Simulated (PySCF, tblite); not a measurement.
# C6H5AsBN: geometry, infrared bands and NMR shifts

What infrared bands and NMR shifts should C6H5AsBN (`CC#CC#CB([AsH2])C#N`) show?

Programs: tblite 0.8.0 and PySCF 2.14.0, with density-fitted response routines of our own. Each step states its level of theory. These are calculated values for one molecule in the gas phase, unless marked as measured. Atoms count from 0, in the outputs and in this text.

### Step 1. The molecule as given

14 atoms, charge 0, multiplicity 1; geometry from: force field or distance geometry start.

Bonds of the start (Å): C0–C1 1.48, C1–C2 1.20, C2–C3 1.43, C3–C4 1.21, C4–B5 1.56, B5–As6 2.06, B5–C7 1.52, C7–N8 1.16, C0–H9 1.11, C0–H10 1.11, C0–H11 1.11, As6–H12 1.56, As6–H13 1.55.

### Step 2. Geometry optimisation with GFN2-xTB

What the job is given:

```
{"job": {"kind": "relax", "xc": "GFN2-xTB", "basis": "xTB"}, "charge": 0, "multiplicity": 1}
C      4.099200    -0.591200    -0.220500
C      2.633500    -0.440500    -0.079800
C      1.451200    -0.316100     0.060800
C      0.035700    -0.169500     0.199100
C     -1.162000    -0.074900     0.344700
B     -2.705300     0.056800     0.487000
As    -3.638800     1.821900    -0.028700
C     -3.470600    -1.259500     0.419700
N     -4.059700    -2.257100     0.353400
H      4.484700    -0.791600     0.797900
H      4.317300    -1.441100    -0.906700
H      4.514400     0.316700    -0.698800
H     -3.410000     2.125100    -1.537900
H     -3.090300     3.020500     0.787700
```

Command:

```
OMP_NUM_THREADS=1 python probes_run.py task.json out
```

One launch serves the whole session: the jobs run in the order shown.

Log:

```text
step      E/eV     max force
  0    -590.14751    3.745
  1    -590.17257    5.367
  2    -590.61627    2.469
  3    -590.63652    6.139
  4    -590.93605    2.168
  5    -591.00468    1.427
  6    -591.07943    2.506
  7    -591.14498    0.892
  8    -591.20552    0.834
  9    -591.22610    0.660
 10    -591.24050    0.327
 11    -591.25487    0.319
 12    -591.26666    0.445
 13    -591.27518    0.282
 14    -591.28079    0.254
 15    -591.28618    0.246
 16    -591.29320    0.395
 17    -591.29936    0.325
 18    -591.30263    0.140
 19    -591.30422    0.104
 20    -591.30578    0.155
 21    -591.30794    0.184
 22    -591.31096    0.164
 23    -591.31466    0.209
 24    -591.31853    0.181
 25    -591.32188    0.142
 26    -591.32435    0.136
 27    -591.32654    0.135
 28    -591.32889    0.150
 29    -591.33104    0.124
 30    -591.33265    0.094
 31    -591.33393    0.093
 32    -591.33523    0.115
 33    -591.33675    0.148
 34    -591.33827    0.124
 35    -591.33937    0.087
 36    -591.34014    0.085
 37    -591.34104    0.121
 38    -591.34232    0.170
 39    -591.34371    0.153
 40    -591.34476    0.090
 41    -591.34546    0.073
 42    -591.34603    0.085
 43    -591.34671    0.112
 44    -591.34763    0.094
 45    -591.34880    0.105
 46    -591.35032    0.122
 47    -591.35246    0.185
 48    -591.35613    0.284
 49    -591.36062    0.329
 50    -591.36892    0.204
 51    -591.37367    0.228
 52    -591.37580    0.266
 53    -591.38060    0.230
 54    -591.38398    0.237
 55    -591.38865    0.168
 56    -591.39175    0.144
 57    -591.39353    0.145
 58    -591.39559    0.162
 59    -591.39767    0.132
 60    -591.39967    0.113
 61    -591.40232    0.146
 62    -591.40382    0.157
 63    -591.40672    0.151
 64    -591.40944    0.191
 65    -591.41196    0.173
 66    -591.41118    0.413
 67    -591.41503    0.103
 68    -591.41583    0.092
 69    -591.41744    0.111
 70    -591.41831    0.159
 71    -591.41971    0.073
 72    -591.42073    0.083
 73    -591.42139    0.201
 74    -591.42228    0.194
 75    -591.42351    0.070
 76    -591.42392    0.061
 77    -591.42420    0.068
 78    -591.42450    0.090
 79    -591.42483    0.080
 80    -591.42505    0.034
 81    -591.42516    0.030
 82    -591.42524    0.050
 83    -591.42536    0.079
 84    -591.42553    0.080
 85    -591.42570    0.055
 86    -591.42582    0.032
 87    -591.42591    0.041
 88    -591.42602    0.062
 89    -591.42620    0.069
 90    -591.42643    0.062
 91    -591.42667    0.058
 92    -591.42692    0.046
 93    -591.42721    0.076
 94    -591.42761    0.092
 95    -591.42809    0.087
 96    -591.42846    0.054
 97    -591.42867    0.042
 98    -591.42885    0.047
 99    -591.42912    0.069
100    -591.42946    0.081
101    -591.42979    0.066
102    -591.43005    0.058
103    -591.43039    0.076
104    -591.43099    0.112
105    -591.43194    0.130
106    -591.43290    0.086
107    -591.43331    0.072
108    -591.43335    0.061
109    -591.43344    0.023
110    -591.43347    0.032
111    -591.43353    0.026
112    -591.43362    0.027
113    -591.43369    0.021
114    -591.43377    0.024
115    -591.43386    0.020
116    -591.43393    0.024
117    -591.43400    0.037
118    -591.43405    0.030
119    -591.43408    0.010
120    -591.43408    0.004
```

Along the way: (not every step is listed)

| step | energy from step 0 (eV) | largest force (eV/Å) |
| --- | --- | --- |
| 0 | 0.0000 | 3.7452 |
| 1 | -0.0251 | 5.3668 |
| 2 | -0.4688 | 2.4686 |
| 3 | -0.4890 | 6.1388 |
| 4 | -0.7885 | 2.1683 |
| 5 | -0.8572 | 1.4269 |
| 6 | -0.9319 | 2.5061 |
| 7 | -0.9975 | 0.8917 |
| 8 | -1.0580 | 0.8338 |
| 18 | -1.1551 | 0.1400 |
| 28 | -1.1814 | 0.1496 |
| 38 | -1.1948 | 0.1705 |
| 48 | -1.2086 | 0.2843 |
| 58 | -1.2481 | 0.1616 |
| 68 | -1.2683 | 0.0916 |
| 78 | -1.2770 | 0.0902 |
| 88 | -1.2785 | 0.0620 |
| 98 | -1.2813 | 0.0465 |
| 108 | -1.2858 | 0.0612 |
| 115 | -1.2863 | 0.0203 |
| 116 | -1.2864 | 0.0236 |
| 117 | -1.2865 | 0.0370 |
| 118 | -1.2865 | 0.0304 |
| 119 | -1.2866 | 0.0105 |
| 120 | -1.2866 | 0.0037 |

Close pairs (by a distance rule), those that changed most:

| bond | before (Å) | after (Å) | change (Å) |
| --- | --- | --- | --- |
| C2–C3 | 1.430 | 1.349 | -0.081 |
| C4–B5 | 1.555 | 1.479 | -0.077 |
| As6–H12 | 1.556 | 1.502 | -0.055 |
| As6–H13 | 1.550 | 1.504 | -0.046 |
| C0–C1 | 1.480 | 1.438 | -0.042 |
| B5–As6 | 2.062 | 2.023 | -0.040 |
| C0–H10 | 1.114 | 1.091 | -0.023 |
| C0–H9 | 1.107 | 1.091 | -0.017 |

The end geometry stands in the next job.

### Step 3. Infrared spectrum with GFN2-xTB

What the job is given:

```
{"job": {"kind": "ir", "xc": "GFN2-xTB", "basis": "xTB"}, "charge": 0, "multiplicity": 1}
C      4.091513    -0.582506    -0.130500
C      2.663856    -0.431580    -0.050073
C      1.461602    -0.307347     0.020464
C      0.122227    -0.167625     0.102450
C     -1.092324    -0.049394     0.179970
B     -2.557923     0.129327     0.262381
As    -3.413879     1.936042     0.569023
C     -3.470713    -1.079117     0.206530
N     -4.210454    -1.959071     0.161971
H      4.497918    -0.757450     0.866378
H      4.345091    -1.431201    -0.766656
H      4.544758     0.320144    -0.541819
H     -4.459918     1.733593    -0.489319
H     -2.522432     2.645713    -0.412966
```

Log:

```text
mode    cm-1     km/mol
  1     -15.6      0.19
  2      36.6      0.47
  3      53.3      0.27
  4      86.9      5.05
  5     111.9      0.86
  6     116.4      0.49
  7     145.2     11.95
  8     242.9      7.91
  9     253.3      0.50
 10     288.5      1.47
 11     304.3      2.71
 12     339.4      3.25
 13     389.4      0.31
 14     415.6     10.27
 15     431.3      4.38
 16     436.3      7.73
 17     630.9     15.37
 18     654.1     34.71
 19     702.2     14.01
 20     908.6     11.19
 21    1000.4    229.70
 22    1006.6     10.50
 23    1019.5      9.75
 24    1104.7      3.44
 25    1339.2     82.37
 26    1390.4     27.09
 27    1439.2      7.98
 28    1441.6      8.25
 29    1896.7    574.52
 30    1912.7    717.69
 31    2188.1    171.10
 32    2311.7    380.94
 33    2314.4    111.80
 34    2993.9     15.93
 35    2994.5     14.17
 36    3003.1     32.88
```

The strongest bands and the atoms that carry them (share of the mass-weighted mode):

| cm⁻¹ | km/mol | atoms |
| --- | --- | --- |
| 654 | 34.7 | H13 73 %, B5 12 % |
| 1000 | 229.7 | H12 48 %, H13 48 % |
| 1339 | 82.4 | B5 19 %, C4 19 %, C1 16 %, C3 13 % |
| 1897 | 574.5 | H13 96 % |
| 1913 | 717.7 | H12 96 % |
| 2188 | 171.1 | C3 51 %, C4 46 % |
| 2312 | 380.9 | C2 49 %, C1 47 % |
| 2314 | 111.8 | C7 58 %, N8 41 % |

### Step 4. Nuclear shieldings: PBE0/pcSseg-1

Same as in step 3 but for these lines:

```diff
@@ -1,2 +1,2 @@
-{"job": {"kind": "ir", "xc": "GFN2-xTB", "basis": "xTB"}, "charge": 0, "multiplicity": 1}
+{"job": {"kind": "nmr", "xc": "PBE0", "basis": "pcSseg-1"}, "charge": 0, "multiplicity": 1}
 C      4.091513    -0.582506    -0.130500
```

Method: GIAO PBE0/pcSseg-1 NMR shielding, non-relativistic, gas phase.

Log:

```text
coarse grid: 61072 points
cycle   1  E = -2546.0242693270  dE =  4.653e-01  |g| = 7.775e-01  |ddm| = 4.252e+00
cycle   2  E = -2545.9627549138  dE =  6.151e-02  |g| = 8.157e-01  |ddm| = 9.700e-01
cycle   3  E = -2546.0466305890  dE = -8.388e-02  |g| = 3.989e-01  |ddm| = 7.461e-01
cycle   4  E = -2546.0810019790  dE = -3.437e-02  |g| = 7.997e-02  |ddm| = 2.839e-01
cycle   5  E = -2546.0816714779  dE = -6.695e-04  |g| = 4.013e-02  |ddm| = 8.184e-02
cycle   6  E = -2546.0820895238  dE = -4.180e-04  |g| = 1.061e-02  |ddm| = 3.999e-02
cycle   7  E = -2546.0821210134  dE = -3.149e-05  |g| = 2.713e-03  |ddm| = 1.470e-02
cycle   8  E = -2546.0821224448  dE = -1.431e-06  |g| = 1.503e-03  |ddm| = 3.543e-03
final grid: 129384 points
cycle   9  E = -2546.0821104456  dE =  2.385e-06  |g| = 3.445e-03  |ddm| = 4.255e-03
cycle  10  E = -2546.0820969068  dE =  1.354e-05  |g| = 8.093e-03  |ddm| = 8.805e-03
cycle  11  E = -2546.0821134214  dE = -1.651e-05  |g| = 2.341e-04  |ddm| = 6.228e-03
cycle  12  E = -2546.0821134337  dE = -1.233e-08  |g| = 7.707e-05  |ddm| = 3.068e-04
cycle  13  E = -2546.0821134353  dE = -1.513e-09  |g| = 1.865e-05  |ddm| = 7.372e-05
cycle  14  E = -2546.0821134353  dE = -8.322e-11  |g| = 7.828e-06  |ddm| = 1.909e-05
converged SCF energy = -2546.0821134353

GIAO shielding tensors (ppm)
atom      isotropic    diamagn.    paramagn.     s11        s22        s33       span
  0 C      179.075     256.914     -77.839    170.451    172.540    194.232     23.781
  1 C       60.988     271.701    -210.714    -11.382     20.207    174.138    185.520
  2 C      115.362     243.568    -128.206     33.029     37.016    276.041    243.012
  3 C       33.816     255.099    -221.284      2.026     19.822     79.598     77.572
  4 C       98.134     264.625    -166.491     -9.099      1.181    302.319    311.419
  5 B       35.125     192.142    -157.016    -83.615     55.985    133.006    216.621
  6 As    1682.104    2877.202   -1195.098   1339.147   1738.075   1969.092    629.945
  7 C       57.561     259.637    -202.076    -63.432    -59.499    295.614    359.046
  8 N     -132.887     337.373    -470.260   -283.658   -231.510    116.508    400.165
  9 H       29.183      28.731       0.453     24.478     27.307     35.765     11.287
 10 H       29.178      28.912       0.266     24.255     27.332     35.948     11.692
 11 H       29.135      29.335      -0.200     24.227     27.487     35.693     11.466
 12 H       28.111      26.614       1.497     21.267     23.943     39.122     17.854
 13 H       28.163      29.421      -1.258     21.078     24.671     38.740     17.663
```

It took 41 s on 1 thread of Arm Neoverse V1, shared host; peak memory 0.87 GiB.

The references, computed at this level on geometries of the same kind, shield at (ppm): ¹H TMS 31.72, ¹³C TMS 186.9, ¹⁵N NH3 267.7, ¹¹B BF3·OEt2 100.1, ⁷⁵As AsH3 1989. Their shielding less the atom's gives the shift. The references are single molecules in the gas phase, so shifts against H2O, NH3, PH3, H3PO4 or CFCl3 are not on the usual liquid scales and can be off by tens of ppm. Shifts against hydride references such as AlH4− lie on their own scale. Atoms listed in one row are averaged.

| atoms | environment | σ (ppm) | δ (ppm) |
| --- | --- | --- | --- |
| C3 | alkyne carbon | 33.8 | 153.1 |
| C7 | nitrile carbon | 57.6 | 129.4 |
| C1 | alkyne carbon | 61.0 | 125.9 |
| C4 | alkyne carbon | 98.1 | 88.8 |
| C2 | alkyne carbon | 115.4 | 71.6 |
| C0 | propargylic methyl carbon | 179.1 | 7.9 |
| H12, H13 | hydrogen on an arsenic bonded to B | 28.14 | 3.58 |
| H9, H10, H11 | hydrogen on a propargylic methyl carbon | 29.17 | 2.55 |
| B5 | boron bonded to 2 C, As | 35.1 | 64.9 |
| As6 | arsenic bonded to B, 2 H | 1682 | 307 |
| N8 | nitrile nitrogen | -132.9 | 400.6 |

Charges from the same density, by scheme (e):

| atoms | Mulliken | IAO | Hirshfeld | ESP fit |
| --- | --- | --- | --- | --- |
| C0 | -0.21 | -0.44 | -0.08 | -0.57 |
| C1 | -0.41 | 0.05 | 0.02 | 0.36 |
| C2 | 0.11 | -0.07 | -0.05 | -0.49 |
| C3 | 0.17 | 0.03 | 0.00 | 0.43 |
| C4 | -0.28 | -0.12 | -0.10 | -0.46 |
| B5 | 0.48 | -0.01 | 0.12 | 0.31 |
| As6 | -0.21 | 0.17 | 0.10 | -0.12 |
| C7 | -0.08 | 0.05 | 0.00 | 0.25 |
| N8 | -0.22 | -0.19 | -0.19 | -0.40 |

Mayer bond orders: C0–C1 1.29, C1–C2 1.97, C2–C3 0.95, C3–C4 2.19, C4–B5 1.12, B5–As6 1.01, B5–C7 0.94, C7–N8 2.87.

### Step 5. Outcome

```
                                                              quantity                                     value
                             strongest single infrared mode (GFN2-xTB)                     1913 cm⁻¹, 718 km/mol
                                          zero-point energy (GFN2-xTB)                             51.3 kcal/mol
                                ¹³C shifts against TMS (PBE0/pcSseg-1)  153.1, 129.4, 125.9, 88.8, 71.6, 7.9 ppm
¹H shifts against TMS (PBE0/pcSseg-1, means over atoms taken as alike)                            3.58, 2.55 ppm
                           ¹¹B shifts against BF3·OEt2 (PBE0/pcSseg-1)                                  64.9 ppm
                              ⁷⁵As shifts against AsH3 (PBE0/pcSseg-1)                                   307 ppm
                                ¹⁵N shifts against NH3 (PBE0/pcSseg-1)                                 400.6 ppm
```

What this shows: The optimisation took 120 steps and gained 1.287 eV; among the close pairs (by a distance rule), C2–C3 changed most, from 1.430 to 1.349 Å. The lowest mode is slightly imaginary (16i cm⁻¹), a soft motion within the noise of the Hessian, so the minimum is not strictly shown. The strongest single mode, at 1913 cm⁻¹, moves mainly H12. GFN2-xTB is a fitted tight-binding method: band positions and strengths are rough. Its intensities can rank the bands wrongly. At PBE0/pcSseg-1: Shielding is most anisotropic at As6 (span 630 ppm, paramagnetic term -1195 ppm). Spin-orbit coupling is left out, which matters for shieldings and couplings at and beside the heavy atoms.
